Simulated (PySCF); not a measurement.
# CdO⁺: the SCF solver's settings, part 3 of 4

PySCF 2.14.0; each run moves one setting of the base script, with the edits that it forces. The steps go on from the part before.

### Step 5. Point-group symmetry on

Variant 3 changes point-group symmetry: off → on.

Contents of input.py:

```python
from pyscf import gto, scf, mcscf

mol = gto.M(
    atom='Cd 0 0 0; O 0 0 1.953',
    basis='def2-svpd',
    ecp={'Cd': 'def2-svpd'},
    charge=1,
    spin=1,
    symmetry=True,
    verbose=4,
)
mf = scf.ROHF(mol)
mf.kernel()
mc = mcscf.CASCI(mf, 8, 7)
mc.kernel()
mc.analyze()
mf.dip_moment()
print('orbital energies (hartree):', mf.mo_energy[..., max(0, mol.nelec[1]-3):mol.nelec[0]+3].round(4))
```

On the command line:

```console
$ OMP_NUM_THREADS=1 python input.py
```

Output:

```text
[... 7 set-up lines left out, the same as in an earlier log ...]
[INPUT] symmetry True subgroup None
[... 6 set-up lines left out, the same as in an earlier log ...]
point group symmetry = Coov
symmetry origin: [0.         0.         0.52723359]
symmetry axis x: [1. 0. 0.]
symmetry axis y: [0. 1. 0.]
symmetry axis z: [0. 0. 1.]
num. orbitals of irrep A1 = 21
num. orbitals of irrep E1x = 12
num. orbitals of irrep E1y = 12
num. orbitals of irrep E2x = 5
num. orbitals of irrep E2y = 5
num. orbitals of irrep E3x = 1
num. orbitals of irrep E3y = 1
[... 6 set-up lines left out, the same as in an earlier log ...]
******** <class 'pyscf.scf.hf_symm.SymAdaptedROHF'> ********
method = SymAdaptedROHF
[... 13 set-up lines left out, the same as in an earlier log ...]
Freeze 0 electrons in irreps []
    27 free electrons in irreps A1 E1x E1y E2x E2y E3x E3y
[... 1 set-up line left out, the same as in an earlier log ...]
init E= -226.674763244844
HOMO (E1y) = -0.817232912026046  LUMO (A1) = -0.725769402071904
cycle= 1 E= -240.886730968944  delta_E= -14.2  |g|= 1.36  |ddm|= 2.29
HOMO (A1) = -0.659416593904226  LUMO (A1) = -0.242707671686077
cycle= 2 E= -240.560884199352  delta_E= 0.326  |g|= 1.49  |ddm|= 2.07
HOMO (A1) = -0.549202379908508  LUMO (A1) = -0.277462592157725
cycle= 3 E= -241.177174337967  delta_E= -0.616  |g|= 0.183  |ddm|= 0.979
HOMO (A1) = -0.484947458604292  LUMO (A1) = -0.260918294357186
cycle= 4 E= -241.196586860822  delta_E= -0.0194  |g|= 0.0811  |ddm|= 0.236
HOMO (A1) = -0.440582837311201  LUMO (A1) = -0.260717827054624
cycle= 5 E= -241.202637301019  delta_E= -0.00605  |g|= 0.0455  |ddm|= 0.149
HOMO (A1) = -0.438606000165617  LUMO (A1) = -0.271696688643789
cycle= 6 E= -241.205787811465  delta_E= -0.00315  |g|= 0.0384  |ddm|= 0.12
HOMO (A1) = -0.420456311203147  LUMO (A1) = -0.286189816738901
cycle= 7 E= -241.207889917942  delta_E= -0.0021  |g|= 0.00673  |ddm|= 0.149
HOMO (A1) = -0.423516926180589  LUMO (A1) = -0.286747722768016
cycle= 8 E= -241.207922022235  delta_E= -3.21e-05  |g|= 0.0033  |ddm|= 0.0118
HOMO (A1) = -0.423963864947964  LUMO (A1) = -0.285460229537126
cycle= 9 E= -241.207923341042  delta_E= -1.32e-06  |g|= 0.00212  |ddm|= 0.00814
HOMO (A1) = -0.423409555318393  LUMO (A1) = -0.285924214167846
cycle= 10 E= -241.207928165749  delta_E= -4.82e-06  |g|= 0.000361  |ddm|= 0.00449
HOMO (A1) = -0.423281304220655  LUMO (A1) = -0.286019868880054
cycle= 11 E= -241.207928486165  delta_E= -3.2e-07  |g|= 0.000152  |ddm|= 0.00152
HOMO (A1) = -0.423232836587935  LUMO (A1) = -0.28604161334686
cycle= 12 E= -241.207928501054  delta_E= -1.49e-08  |g|= 5.79e-05  |ddm|= 0.000487
HOMO (A1) = -0.423219397542578  LUMO (A1) = -0.28605175554641
cycle= 13 E= -241.207928503743  delta_E= -2.69e-09  |g|= 1.27e-05  |ddm|= 0.000175
HOMO (A1) = -0.423222267230404  LUMO (A1) = -0.28605036758881
cycle= 14 E= -241.207928503888  delta_E= -1.45e-10  |g|= 7.37e-06  |ddm|= 5.21e-05
HOMO (A1) = -0.423218364674252  LUMO (A1) = -0.286051643071641
Extra cycle  E= -241.20792850391  delta_E= -2.22e-11  |g|= 3.7e-06  |ddm|= 1.24e-05
converged SCF energy = -241.20792850391
Symmetries of active orbitals: A1 E1x E1y A1 A1 E1x E1y A1
Active space CI wfn symmetry = A1

******** <class 'pyscf.mcscf.casci_symm.SymAdaptedCASCI'> ********
CAS (4e+3e, 8o), ncore = 10, nvir = 39
natorb = False
canonicalization = True
sorting_mo_energy = False
******** <class 'pyscf.fci.direct_spin1_symm.FCISolver'> ********
max. cycles = 200
conv_tol = 1e-08
davidson only = False
linear dependence = 1e-12
level shift = 0.001
max iter space = 12
nroots = 1
pspace_size = 400
spin = None
Input CI wfn symmetry = A1
Density matrix diagonal elements [1.99635148e+00 1.99373397e+00 1.99373397e+00 1.00004047e+00
 8.23293634e-03 3.41944718e-03 3.41944718e-03 1.06827569e-03]
CASCI converged
CASCI E = -241.212924513837  E(CI) = -15.5963807833034  S^2 = 0.7500000
Natural occ [1.99677065e+00 1.99410697e+00 1.99410697e+00 1.00115671e+00
 7.64116612e-03 3.04645368e-03 3.04645368e-03 1.24629093e-04]
Natural orbital (expansion on meta-Lowdin AOs) in CAS space
               #1        #2        #3        #4        #5
0 Cd 4s          0.00259   0.00000   0.00000   0.01143  -0.01602
0 Cd 5s          0.12534   0.00000  -0.00000   0.33657  -0.88744
0 Cd 6s         -0.01199   0.00000   0.00000  -0.04845  -0.09533
0 Cd 7s         -0.02090  -0.00000  -0.00000  -0.04208  -0.01263
0 Cd 8s         -0.00624   0.00000   0.00000   0.04263  -0.02093
0 Cd 4px         0.02205   0.00000   0.00000   0.01548   0.04295
0 Cd 4py         0.00000  -0.04108   0.00000   0.00000   0.00000
0 Cd 4pz         0.00000   0.00000  -0.04108   0.00000   0.00000
0 Cd 5px         0.02590  -0.00000   0.00000   0.03714   0.05715
0 Cd 5py        -0.00000   0.00629  -0.00000   0.00000   0.00000
0 Cd 5pz         0.00000  -0.00000   0.00629  -0.00000  -0.00000
0 Cd 6px        -0.03290   0.00000  -0.00000  -0.01493  -0.13924
0 Cd 6py         0.00000  -0.09522  -0.00000   0.00000   0.00000
0 Cd 6pz        -0.00000   0.00000   0.09522   0.00000   0.00000
0 Cd 7px         0.12537  -0.00000  -0.00000   0.07253   0.04608
0 Cd 7py         0.00000   0.02558  -0.00000  -0.00000  -0.00000
0 Cd 7pz        -0.00000   0.00000   0.02558   0.00000   0.00000
0 Cd 4dxy       -0.00000   0.00000   0.15082   0.00000   0.00000
0 Cd 4dyz        0.87581   0.00000  -0.00000   0.08849   0.11993
0 Cd 4dz^2      -0.00000  -0.15082  -0.00000  -0.00000  -0.00000
0 Cd 4dxz        0.00000   0.00000  -0.00000   0.00000   0.00000
0 Cd 4dx2-y2    -0.00000  -0.00000   0.00000   0.00000   0.00000
0 Cd 5dxy       -0.00000   0.00000  -0.03345   0.00000   0.00000
0 Cd 5dyz        0.36568   0.00000   0.00000   0.05096   0.05795
0 Cd 5dz^2       0.00000   0.03345  -0.00000   0.00000  -0.00000
0 Cd 5dxz       -0.00000   0.00000  -0.00000   0.00000   0.00000
0 Cd 5dx2-y2     0.00000  -0.00000  -0.00000   0.00000   0.00000
0 Cd 4f-3        0.00000   0.00000   0.00000   0.00000   0.00000
0 Cd 4f-2        0.00000  -0.00000   0.00000   0.00000   0.00000
0 Cd 4f-1       -0.00000   0.00000   0.00768   0.00000   0.00000
0 Cd 4f+0       -0.01320   0.00000  -0.00000  -0.00856  -0.00260
0 Cd 4f+1        0.00000   0.00768   0.00000  -0.00000  -0.00000
0 Cd 4f+2       -0.00000  -0.00000   0.00000   0.00000  -0.00000
0 Cd 4f+3        0.00000   0.00000   0.00000   0.00000   0.00000
1 O 1s           0.00020   0.00000   0.00000  -0.00016  -0.00091
1 O 2s          -0.18162  -0.00000  -0.00000   0.18201  -0.12573
1 O 3s           0.06304  -0.00000  -0.00000  -0.00775  -0.13949
1 O 4s          -0.04878  -0.00000  -0.00000   0.00310   0.02317
1 O 2px          0.00000   0.97903  -0.00000   0.00000   0.00000
1 O 2py         -0.00000  -0.00000   0.97903   0.00000   0.00000
1 O 2pz         -0.12517   0.00000   0.00000   0.90908   0.31804
1 O 3px          0.00000   0.06169  -0.00000  -0.00000  -0.00000
1 O 3py          0.00000  -0.00000   0.06169  -0.00000  -0.00000
1 O 3pz          0.00334   0.00000   0.00000   0.01558   0.13268
1 O 4px          0.00000  -0.00950  -0.00000  -0.00000  -0.00000
1 O 4py          0.00000  -0.00000  -0.00950   0.00000   0.00000
1 O 4pz          0.09296   0.00000   0.00000  -0.03535  -0.03417
1 O 3dxy         0.00000  -0.00000  -0.00000   0.00000   0.00000
1 O 3dyz        -0.00000   0.00000  -0.03238   0.00000   0.00000
1 O 3dz^2        0.02229  -0.00000  -0.00000  -0.02884  -0.02923
1 O 3dxz        -0.00000  -0.03238   0.00000  -0.00000   0.00000
1 O 3dx2-y2      0.00000  -0.00000  -0.00000   0.00000  -0.00000
1 O 4dxy         0.00000   0.00000   0.00000   0.00000   0.00000
1 O 4dyz        -0.00000   0.00000  -0.03444   0.00000   0.00000
1 O 4dz^2       -0.02460  -0.00000  -0.00000  -0.03316  -0.03948
1 O 4dxz        -0.00000  -0.03444   0.00000  -0.00000  -0.00000
1 O 4dx2-y2      0.00000   0.00000  -0.00000   0.00000  -0.00000
               #6        #7        #8
0 Cd 4s          0.00000   0.00000   0.00074
0 Cd 5s          0.00000   0.00000   0.03489
0 Cd 6s          0.00000  -0.00000  -0.02162
0 Cd 7s         -0.00000   0.00000  -0.05494
0 Cd 8s          0.00000  -0.00000   0.01523
0 Cd 4px         0.00000   0.00000  -0.02471
0 Cd 4py        -0.12872   0.00000   0.00000
0 Cd 4pz         0.00000  -0.12872   0.00000
0 Cd 5px         0.00000   0.00000   0.06947
0 Cd 5py         0.13253  -0.00000   0.00000
0 Cd 5pz        -0.00000   0.13253  -0.00000
0 Cd 6px         0.00000  -0.00000  -0.23451
0 Cd 6py        -0.91600   0.00000  -0.00000
0 Cd 6pz        -0.00000   0.91600   0.00000
0 Cd 7px        -0.00000   0.00000  -0.90654
0 Cd 7py        -0.17475  -0.00000  -0.00000
0 Cd 7pz         0.00000  -0.17475   0.00000
0 Cd 4dxy        0.00000  -0.09475  -0.00000
0 Cd 4dyz       -0.00000   0.00000   0.17268
0 Cd 4dz^2       0.09475  -0.00000  -0.00000
0 Cd 4dxz       -0.00000   0.00000  -0.00000
0 Cd 4dx2-y2     0.00000  -0.00000   0.00000
0 Cd 5dxy       -0.00000  -0.09971   0.00000
0 Cd 5dyz        0.00000  -0.00000  -0.10546
0 Cd 5dz^2       0.09971   0.00000  -0.00000
0 Cd 5dxz       -0.00000  -0.00000   0.00000
0 Cd 5dx2-y2     0.00000   0.00000  -0.00000
0 Cd 4f-3       -0.00000  -0.00000  -0.00000
0 Cd 4f-2       -0.00000   0.00000  -0.00000
0 Cd 4f-1       -0.00000  -0.00654   0.00000
0 Cd 4f+0        0.00000  -0.00000  -0.00249
0 Cd 4f+1       -0.00654  -0.00000  -0.00000
0 Cd 4f+2        0.00000  -0.00000  -0.00000
0 Cd 4f+3       -0.00000   0.00000  -0.00000
1 O 1s           0.00000   0.00000  -0.00046
1 O 2s           0.00000   0.00000  -0.00231
1 O 3s          -0.00000   0.00000   0.01711
1 O 4s          -0.00000   0.00000   0.25846
1 O 2px         -0.09333   0.00000   0.00000
1 O 2py          0.00000  -0.09333   0.00000
1 O 2pz         -0.00000  -0.00000   0.03504
1 O 3px          0.11044  -0.00000   0.00000
1 O 3py          0.00000   0.11044  -0.00000
1 O 3pz          0.00000  -0.00000   0.02140
1 O 4px          0.15185  -0.00000  -0.00000
1 O 4py          0.00000   0.15185   0.00000
1 O 4pz          0.00000  -0.00000   0.00992
1 O 3dxy         0.00000   0.00000  -0.00000
1 O 3dyz         0.00000  -0.07308   0.00000
1 O 3dz^2       -0.00000   0.00000  -0.02048
1 O 3dxz        -0.07308   0.00000   0.00000
1 O 3dx2-y2     -0.00000  -0.00000  -0.00000
1 O 4dxy        -0.00000  -0.00000  -0.00000
1 O 4dyz        -0.00000  -0.16732   0.00000
1 O 4dz^2       -0.00000   0.00000  -0.05074
1 O 4dxz        -0.16732   0.00000   0.00000
1 O 4dx2-y2     -0.00000  -0.00000  -0.00000
<mo_coeff-mcscf|mo_coeff-hf>  1      1        1.00000000
<mo_coeff-mcscf|mo_coeff-hf>  2      2        0.99999950
<mo_coeff-mcscf|mo_coeff-hf>  3      3        0.99999984
<mo_coeff-mcscf|mo_coeff-hf>  4      4        0.99999984
<mo_coeff-mcscf|mo_coeff-hf>  5      5        0.99999941
<mo_coeff-mcscf|mo_coeff-hf>  6      6        0.99999991
<mo_coeff-mcscf|mo_coeff-hf>  7      7        0.99999984
<mo_coeff-mcscf|mo_coeff-hf>  8      8        0.99999984
<mo_coeff-mcscf|mo_coeff-hf>  9      9        1.00000000
<mo_coeff-mcscf|mo_coeff-hf>  10     10       1.00000000
<mo_coeff-mcscf|mo_coeff-hf>  11     11       1.00000000
<mo_coeff-mcscf|mo_coeff-hf>  12     12       1.00000000
<mo_coeff-mcscf|mo_coeff-hf>  13     13       1.00000000
<mo_coeff-mcscf|mo_coeff-hf>  14     14       1.00000000
<mo_coeff-mcscf|mo_coeff-hf>  15     15       1.00000000
<mo_coeff-mcscf|mo_coeff-hf>  16     16       1.00000000
<mo_coeff-mcscf|mo_coeff-hf>  17     17       1.00000000
<mo_coeff-mcscf|mo_coeff-hf>  18     18       1.00000000
<mo_coeff-mcscf|mo_coeff-hf>  19     19       0.99993306
<mo_coeff-mcscf|mo_coeff-hf>  20     20       0.99994049
<mo_coeff-mcscf|mo_coeff-hf>  21     21       0.99994049
<mo_coeff-mcscf|mo_coeff-hf>  22     22       0.99991305
<mo_coeff-mcscf|mo_coeff-hf>  23     23       0.99994328
<mo_coeff-mcscf|mo_coeff-hf>  24     24       0.99994328
<mo_coeff-mcscf|mo_coeff-hf>  25     25       0.99979993
<mo_coeff-mcscf|mo_coeff-hf>  26     26       0.99980901
<mo_coeff-mcscf|mo_coeff-hf>  27     27       0.99973106
<mo_coeff-mcscf|mo_coeff-hf>  28     28       0.99973106
<mo_coeff-mcscf|mo_coeff-hf>  29     29       0.99989996
<mo_coeff-mcscf|mo_coeff-hf>  30     30       0.99989996
<mo_coeff-mcscf|mo_coeff-hf>  31     31       0.99973094
<mo_coeff-mcscf|mo_coeff-hf>  32     32       0.99973094
<mo_coeff-mcscf|mo_coeff-hf>  33     33       0.99932253
<mo_coeff-mcscf|mo_coeff-hf>  34     34       0.99992586
<mo_coeff-mcscf|mo_coeff-hf>  35     35       0.99992586
<mo_coeff-mcscf|mo_coeff-hf>  36     36       0.99927628
<mo_coeff-mcscf|mo_coeff-hf>  37     37       0.99988224
<mo_coeff-mcscf|mo_coeff-hf>  38     38       0.99988224
<mo_coeff-mcscf|mo_coeff-hf>  39     39       0.99985539
<mo_coeff-mcscf|mo_coeff-hf>  40     40       0.99998674
<mo_coeff-mcscf|mo_coeff-hf>  41     41       0.99998674
<mo_coeff-mcscf|mo_coeff-hf>  42     42       0.99999175
<mo_coeff-mcscf|mo_coeff-hf>  43     43       0.99997983
<mo_coeff-mcscf|mo_coeff-hf>  44     44       0.99999893
<mo_coeff-mcscf|mo_coeff-hf>  45     45       1.00000000
<mo_coeff-mcscf|mo_coeff-hf>  46     46       1.00000000
<mo_coeff-mcscf|mo_coeff-hf>  47     47       0.99998642
<mo_coeff-mcscf|mo_coeff-hf>  48     48       0.99998642
<mo_coeff-mcscf|mo_coeff-hf>  49     49       0.99999286
<mo_coeff-mcscf|mo_coeff-hf>  50     50       0.99999286
<mo_coeff-mcscf|mo_coeff-hf>  51     51       0.99974599
<mo_coeff-mcscf|mo_coeff-hf>  52     52       0.99999260
<mo_coeff-mcscf|mo_coeff-hf>  53     53       0.99999260
<mo_coeff-mcscf|mo_coeff-hf>  54     54       0.99998597
<mo_coeff-mcscf|mo_coeff-hf>  55     55       0.99998597
<mo_coeff-mcscf|mo_coeff-hf>  56     56       0.99975077
<mo_coeff-mcscf|mo_coeff-hf>  57     57       1.00000000
** Largest CI components **
  [alpha occ-orbitals] [beta occ-orbitals]            CI coefficient
  [0 1 2 3]            [0 1 2]                        -0.993608355440
 ** Mulliken pop on meta-lowdin orthogonal AOs  **
 ** Mulliken pop  **
pop of  0 Cd 4s           1.81788
pop of  0 Cd 5s           0.21116
pop of  0 Cd 6s           0.00561
pop of  0 Cd 7s           0.05979
pop of  0 Cd 8s           0.10977
pop of  0 Cd 4px          1.98017
pop of  0 Cd 4py          1.72631
pop of  0 Cd 4pz          1.72631
pop of  0 Cd 5px          0.00586
pop of  0 Cd 5py          0.13505
pop of  0 Cd 5pz          0.13505
pop of  0 Cd 6px          0.00874
pop of  0 Cd 6py          0.05996
pop of  0 Cd 6pz          0.05996
pop of  0 Cd 7px          0.04091
pop of  0 Cd 7py          0.10729
pop of  0 Cd 7pz          0.10729
pop of  0 Cd 4dxy         1.59133
pop of  0 Cd 4dyz         1.59007
pop of  0 Cd 4dz^2        1.59133
pop of  0 Cd 4dxz         1.55749
pop of  0 Cd 4dx2-y2      1.99701
pop of  0 Cd 5dxy         0.33663
pop of  0 Cd 5dyz         0.28586
pop of  0 Cd 5dz^2        0.33663
pop of  0 Cd 5dxz         0.42948
pop of  0 Cd 5dx2-y2      0.00285
pop of  0 Cd 4f-3         0.00000
pop of  0 Cd 4f-2         0.00005
pop of  0 Cd 4f-1         0.00028
pop of  0 Cd 4f+0         0.00044
pop of  0 Cd 4f+1         0.00028
pop of  0 Cd 4f+2         0.00006
pop of  0 Cd 4f+3         0.00000
pop of  1 O 1s            1.99999
pop of  1 O 2s            1.92312
pop of  1 O 3s            0.01600
pop of  1 O 4s            0.01009
pop of  1 O 2px           1.95296
pop of  1 O 2py           1.95296
pop of  1 O 2pz           0.90048
pop of  1 O 3px           0.02842
pop of  1 O 3py           0.02842
pop of  1 O 3pz           0.00784
pop of  1 O 4px           0.00275
pop of  1 O 4py           0.00275
pop of  1 O 4pz           0.02346
pop of  1 O 3dxy          0.00001
pop of  1 O 3dyz          0.01807
pop of  1 O 3dz^2         0.00307
pop of  1 O 3dxz          0.01807
pop of  1 O 3dx2-y2       0.00240
pop of  1 O 4dxy          0.00009
pop of  1 O 4dyz          0.03810
pop of  1 O 4dz^2         0.00538
pop of  1 O 4dxz          0.03810
pop of  1 O 4dx2-y2       0.01058
 ** Mulliken atomic charges  **
charge of    0Cd =      1.98310
charge of    1O =     -0.98310
Mulliken spin population analysis on meta-Lowdin AOs:
 ** Mulliken pop on meta-lowdin orthogonal AOs  **
 ** Mulliken pop  **
pop of  0 Cd 4s           0.00014
pop of  0 Cd 5s           0.12672
pop of  0 Cd 6s           0.00228
pop of  0 Cd 7s           0.00174
pop of  0 Cd 8s           0.00180
pop of  0 Cd 4px          0.00017
pop of  0 Cd 4py         -0.00015
pop of  0 Cd 4pz         -0.00015
pop of  0 Cd 5px          0.00128
pop of  0 Cd 5py         -0.00002
pop of  0 Cd 5pz         -0.00002
pop of  0 Cd 6px          0.00003
pop of  0 Cd 6py         -0.00246
pop of  0 Cd 6pz         -0.00246
pop of  0 Cd 7px          0.00414
pop of  0 Cd 7py          0.00012
pop of  0 Cd 7pz          0.00012
pop of  0 Cd 4dxy         0.00041
pop of  0 Cd 4dyz         0.00248
pop of  0 Cd 4dz^2        0.00041
pop of  0 Cd 4dxz         0.00000
pop of  0 Cd 4dx2-y2      0.00000
pop of  0 Cd 5dxy        -0.00009
pop of  0 Cd 5dyz         0.00103
pop of  0 Cd 5dz^2       -0.00009
pop of  0 Cd 5dxz         0.00000
pop of  0 Cd 5dx2-y2      0.00000
pop of  0 Cd 4f-3         0.00000
pop of  0 Cd 4f-2        -0.00000
pop of  0 Cd 4f-1         0.00000
pop of  0 Cd 4f+0         0.00007
pop of  0 Cd 4f+1         0.00000
pop of  0 Cd 4f+2         0.00000
pop of  0 Cd 4f+3        -0.00000
pop of  1 O 1s            0.00000
pop of  1 O 2s            0.03137
pop of  1 O 3s            0.00085
pop of  1 O 4s            0.00002
pop of  1 O 2px           0.00307
pop of  1 O 2py           0.00307
pop of  1 O 2pz           0.82117
pop of  1 O 3px          -0.00019
pop of  1 O 3py          -0.00019
pop of  1 O 3pz           0.00030
pop of  1 O 4px           0.00004
pop of  1 O 4py           0.00004
pop of  1 O 4pz           0.00150
pop of  1 O 3dxy          0.00000
pop of  1 O 3dyz         -0.00007
pop of  1 O 3dz^2         0.00087
pop of  1 O 3dxz         -0.00007
pop of  1 O 3dx2-y2       0.00000
pop of  1 O 4dxy          0.00000
pop of  1 O 4dyz         -0.00016
pop of  1 O 4dz^2         0.00103
pop of  1 O 4dxz         -0.00016
pop of  1 O 4dx2-y2      -0.00000
 ** Mulliken atomic charges  **
charge of    0Cd =     19.86251
charge of    1O =      7.13749
spop of 0 Cd 4s         0.00014
spop of 0 Cd 5s         0.12672
spop of 0 Cd 6s         0.00228
spop of 0 Cd 7s         0.00174
spop of 0 Cd 8s         0.00180
spop of 0 Cd 4px        0.00017
spop of 0 Cd 4py       -0.00015
spop of 0 Cd 4pz       -0.00015
spop of 0 Cd 5px        0.00128
spop of 0 Cd 5py       -0.00002
spop of 0 Cd 5pz       -0.00002
spop of 0 Cd 6px        0.00003
spop of 0 Cd 6py       -0.00246
spop of 0 Cd 6pz       -0.00246
spop of 0 Cd 7px        0.00414
spop of 0 Cd 7py        0.00012
spop of 0 Cd 7pz        0.00012
spop of 0 Cd 4dxy       0.00041
spop of 0 Cd 4dyz       0.00248
spop of 0 Cd 4dz^2      0.00041
spop of 0 Cd 4dxz       0.00000
spop of 0 Cd 4dx2-y2    0.00000
spop of 0 Cd 5dxy      -0.00009
spop of 0 Cd 5dyz       0.00103
spop of 0 Cd 5dz^2     -0.00009
spop of 0 Cd 5dxz       0.00000
spop of 0 Cd 5dx2-y2    0.00000
spop of 0 Cd 4f-3       0.00000
spop of 0 Cd 4f-2      -0.00000
spop of 0 Cd 4f-1       0.00000
spop of 0 Cd 4f+0       0.00007
spop of 0 Cd 4f+1       0.00000
spop of 0 Cd 4f+2       0.00000
spop of 0 Cd 4f+3      -0.00000
spop of 1 O 1s          0.00000
spop of 1 O 2s          0.03137
spop of 1 O 3s          0.00085
spop of 1 O 4s          0.00002
spop of 1 O 2px         0.00307
spop of 1 O 2py         0.00307
spop of 1 O 2pz         0.82117
spop of 1 O 3px        -0.00019
spop of 1 O 3py        -0.00019
spop of 1 O 3pz         0.00030
spop of 1 O 4px         0.00004
spop of 1 O 4py         0.00004
spop of 1 O 4pz         0.00150
spop of 1 O 3dxy        0.00000
spop of 1 O 3dyz       -0.00007
spop of 1 O 3dz^2       0.00087
spop of 1 O 3dxz       -0.00007
spop of 1 O 3dx2-y2     0.00000
spop of 1 O 4dxy        0.00000
spop of 1 O 4dyz       -0.00016
spop of 1 O 4dz^2       0.00103
spop of 1 O 4dxz       -0.00016
spop of 1 O 4dx2-y2    -0.00000
Mulliken atomic spins:
spin of  0Cd =      0.13749
spin of  1O =      0.86251

WARN: System has nonzero charge 1; the dipole moment is origin-dependent.
Location of origin: [0. 0. 0.]

Dipole moment(X, Y, Z, Debye):  0.00000,  0.00000, -5.92257
orbital energies (hartree): [-1.0865 -0.6451 -0.6451 -0.4232 -0.2861 -0.1509 -0.1509]
```

It took 1.5 s on 1 thread of Arm Neoverse V1, shared host.

Result: E(SCF) = -241.207929 Eh (+1.5564 eV from the base), 14 cycles, E(CAS) − E(SCF) = -0.00500 Eh.

Natural occupations of the active orbitals: 2.00, 1.99, 1.99, 1.00, 0.01, 0.00, 0.00, 0.00. All lie within 0.1 of a whole number.

(Continued in part 4 of 4.)
